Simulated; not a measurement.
# C3H6Al: geometry optimisation in Python

What geometry does C3H6Al take? A script is to give a geometry optimisation; the system is C3H6Al.

Computed with an electronic-structure code, driven from Python. Level of theory: CAM-B3LYP/def2-SVP.

## 1. Starting point

Bond lengths: C1–C2 1.280 Å, C2–Al3 1.951 Å, Al3–C4 1.970 Å, C1–H5 1.110 Å, C1–H6 1.091 Å, C2–H7 1.090 Å, C4–H8 1.084 Å, C4–H9 1.136 Å, C4–H10 1.172 Å. Angles: C1–C2–Al3 121.6°, C1–C2–H7 121.0°, Al3–C2–H7 117.5°, C2–C1–H5 122.4°, C2–C1–H6 123.4°, H5–C1–H6 113.7°, C2–Al3–C4 123.4°, Al3–C4–H8 113.9°, Al3–C4–H9 110.3°, Al3–C4–H10 108.6°, H8–C4–H9 109.7°, H8–C4–H10 110.6°, H9–C4–H10 103.2°.

No structure file is read: the coordinates are typed or built in the script.

## 2. Script

The input, opt_c3h6al.py:

```python
"""Relax the C3H6Al molecule."""

import warnings

import dft as az
import numpy as np

GEOMETRY = """
C    -1.13600   -1.04940   -0.94790
C     0.12930   -1.12350   -1.12590
Al    1.37140   -0.02870   -0.09390
C     0.79550    1.28920    1.25270
H    -1.59720   -0.31060   -0.25960
H    -1.86090   -1.60060   -1.54890
H     0.55460   -1.82520   -1.84380
H     1.61450    1.81090    1.73420
H     0.08300    2.04200    0.78780
H     0.12890    0.74480    2.04840
"""

warnings.simplefilter("ignore", az.DeckWarning)

molecule = az.Crystal.molecule()
for line in GEOMETRY.strip().splitlines():
    symbol, *xyz = line.split()
    molecule = molecule.atom(symbol, [float(v) for v in xyz])

job = (
    molecule.calculation()
    .basis(gaussian="def2-SVP")
    .functional("cam_b3lyp")
    .spin("collinear", total=1)
)
symbols = [site.symbol for site in molecule.cartesian_sites]
start = np.array([site.position_ang for site in molecule.cartesian_sites], dtype=float)
def progress(event):
    if event["event"] == "relax_step":
        row = event["data"]
        print(f"step {row['step']:3d}  E = {row['lagrangian_ev']:.6f} eV  max force {row['allowed_force_max_ev_ang']:.4f} eV/A")


rep = job.relax(force_tolerance=0.01).session().plan().execute(on_event=progress).report
end = np.array(rep["positions_ang"])

print(f"E = {rep['free_energy_ev']:.6f} eV = {rep['free_energy_ev'] / 27.211386246:.7f} Ha")
print("converged:", rep["converged"], " doubts:", rep["published_state_doubts"] or "none")

print("bond        before    after (A)")
for i, j in [(0, 1), (0, 4), (0, 5), (1, 2), (1, 6), (2, 3), (3, 7), (3, 8), (3, 9)]:
    d0, d1 = (np.linalg.norm(xyz[i] - xyz[j]) for xyz in (start, end))
    print(f"{symbols[i]}{i}-{symbols[j]}{j}".ljust(10), f"{d0:8.4f} {d1:8.4f}")
with open("c3h6al_opt.xyz", "w") as handle:
    handle.write(f"{len(symbols)}\nrelaxed C3H6Al\n")
    handle.writelines(f"{s:2s} {x:11.6f} {y:11.6f} {z:11.6f}\n" for s, (x, y, z) in zip(symbols, end))
```

## 3. The calls as engine input

The package turns the script's settings into the engine's input:

```yaml
crystal:
  periodic: [false, false, false]
  atoms:
    - { symbol: C, position_ang: [-1.136, -1.0494, -0.9479] }
    - { symbol: C, position_ang: [0.1293, -1.1235, -1.1259] }
    - { symbol: Al, position_ang: [1.3714, -0.0287, -0.0939] }
    - { symbol: C, position_ang: [0.7955, 1.2892, 1.2527] }
    - { symbol: H, position_ang: [-1.5972, -0.3106, -0.2596] }
    - { symbol: H, position_ang: [-1.8609, -1.6006, -1.5489] }
    - { symbol: H, position_ang: [0.5546, -1.8252, -1.8438] }
    - { symbol: H, position_ang: [1.6145, 1.8109, 1.7342] }
    - { symbol: H, position_ang: [0.083, 2.042, 0.7878] }
    - { symbol: H, position_ang: [0.1289, 0.7448, 2.0484] }
basis:
  gaussian:
    orbitals: def2-SVP
hamiltonian:
  xc: cam_b3lyp
magnetization:
  spin_polarized: true
  initial_magnetization: 1.0
relax:
  f_tol: 0.01
```

## 4. Launch

Run with:

```sh
$ python opt_c3h6al.py
```

What it wrote:

```text
step   1  E = -9797.245359 eV  max force 4.1128 eV/A
step   2  E = -9797.340013 eV  max force 1.4254 eV/A
step   3  E = -9797.496512 eV  max force 0.4081 eV/A
step   4  E = -9797.496033 eV  max force 0.2304 eV/A
step   5  E = -9797.512313 eV  max force 0.1374 eV/A
step   6  E = -9797.513820 eV  max force 0.0490 eV/A
step   7  E = -9797.514425 eV  max force 0.0141 eV/A
step   8  E = -9797.514471 eV  max force 0.0115 eV/A
step   9  E = -9797.514483 eV  max force 0.0065 eV/A
E = -9797.514599 eV = -360.0520205 Ha
converged: True  doubts: none
bond        before    after (A)
C0-C1        1.2799   1.3403
C0-H4        1.1101   1.0971
C0-H5        1.0911   1.0979
C1-Al2       1.9510   1.9652
C1-H6        1.0902   1.0982
Al2-C3       1.9702   1.9721
C3-H7        1.0839   1.0995
C3-H8        1.1360   1.1039
C3-H9        1.1721   1.1037
```

Run time: 33 s. Hardware: 1 thread of Intel Xeon 6975P-C (Granite Rapids), shared host; peak memory 0.35 GiB.

It wrote c3h6al_opt.xyz:

```xyz
10
relaxed C3H6Al
C    -1.122173   -0.980424   -0.907911
C     0.195731   -1.103210   -1.119048
Al    1.481795   -0.019457   -0.102369
C     0.734004    1.243634    1.214683
H    -1.532223   -0.280174   -0.169620
H    -1.869700   -1.568377   -1.456548
H     0.504497   -1.832280   -1.880112
H     1.500358    1.782891    1.789876
H     0.106837    1.994578    0.703429
H     0.083975    0.711718    1.930721
```

Lines on the test bed's own set-up are left out of the output.

## 5. The run's own record

The report of the run holds:

```csv
item,value
SCF cycles in all,89
orbitals,90
total energy (eV),-9797.51460
```

## 6. The relaxation, step by step

Step by step:

| step | E - E(step 1) (eV) | largest force component (eV/Å) |
| --- | --- | --- |
| 1 | 0.0000 | 4.1128 |
| 2 | -0.0947 | 1.4254 |
| 3 | -0.2512 | 0.4081 |
| 4 | -0.2507 | 0.2304 |
| 5 | -0.2670 | 0.1374 |
| 6 | -0.2685 | 0.0490 |
| 7 | -0.2691 | 0.0141 |
| 8 | -0.2691 | 0.0115 |
| 9 | -0.2691 | 0.0065 |

Step 1 is the start. Step 4 was tried and not accepted.

Before: Bond lengths: C1–C2 1.280 Å, C2–Al3 1.951 Å, Al3–C4 1.970 Å, C1–H5 1.110 Å, C1–H6 1.091 Å, C2–H7 1.090 Å, C4–H8 1.084 Å, C4–H9 1.136 Å, C4–H10 1.172 Å. Angles: C1–C2–Al3 121.6°, C1–C2–H7 121.0°, Al3–C2–H7 117.5°, C2–C1–H5 122.4°, C2–C1–H6 123.4°, H5–C1–H6 113.7°, C2–Al3–C4 123.4°, Al3–C4–H8 113.9°, Al3–C4–H9 110.3°, Al3–C4–H10 108.6°, H8–C4–H9 109.7°, H8–C4–H10 110.6°, H9–C4–H10 103.2°.

After: Bond lengths: C1–C2 1.340 Å, C2–Al3 1.965 Å, Al3–C4 1.972 Å, C1–H5 1.097 Å, C1–H6 1.098 Å, C2–H7 1.098 Å, C4–H8 1.100 Å, C4–H9 1.104 Å, C4–H10 1.104 Å. Angles: C1–C2–Al3 120.8°, C1–C2–H7 116.5°, Al3–C2–H7 122.7°, C2–C1–H5 122.1°, C2–C1–H6 122.8°, H5–C1–H6 115.1°, C2–Al3–C4 116.8°, Al3–C4–H8 113.5°, Al3–C4–H9 110.0°, Al3–C4–H10 110.4°, H8–C4–H9 107.7°, H8–C4–H10 107.9°, H9–C4–H10 107.1°.

## 7. Outcome

```
                           quantity          value
                       total energy  -9797.5146 eV
                      dipole moment         0.44 D
<S²> of the mean field (pure state)   0.752 (0.75)
            moves of the relaxation              7
                      energy gained       0.269 eV
       last largest force component    0.0065 eV/Å
```

In words: The relaxation took 7 moves; the largest shift is 0.130 Å. The end point is the stationary point reached from this start; no frequency run checks that it is a minimum, and the basis set is modest. The species is open-shell (spin multiplicity 2).
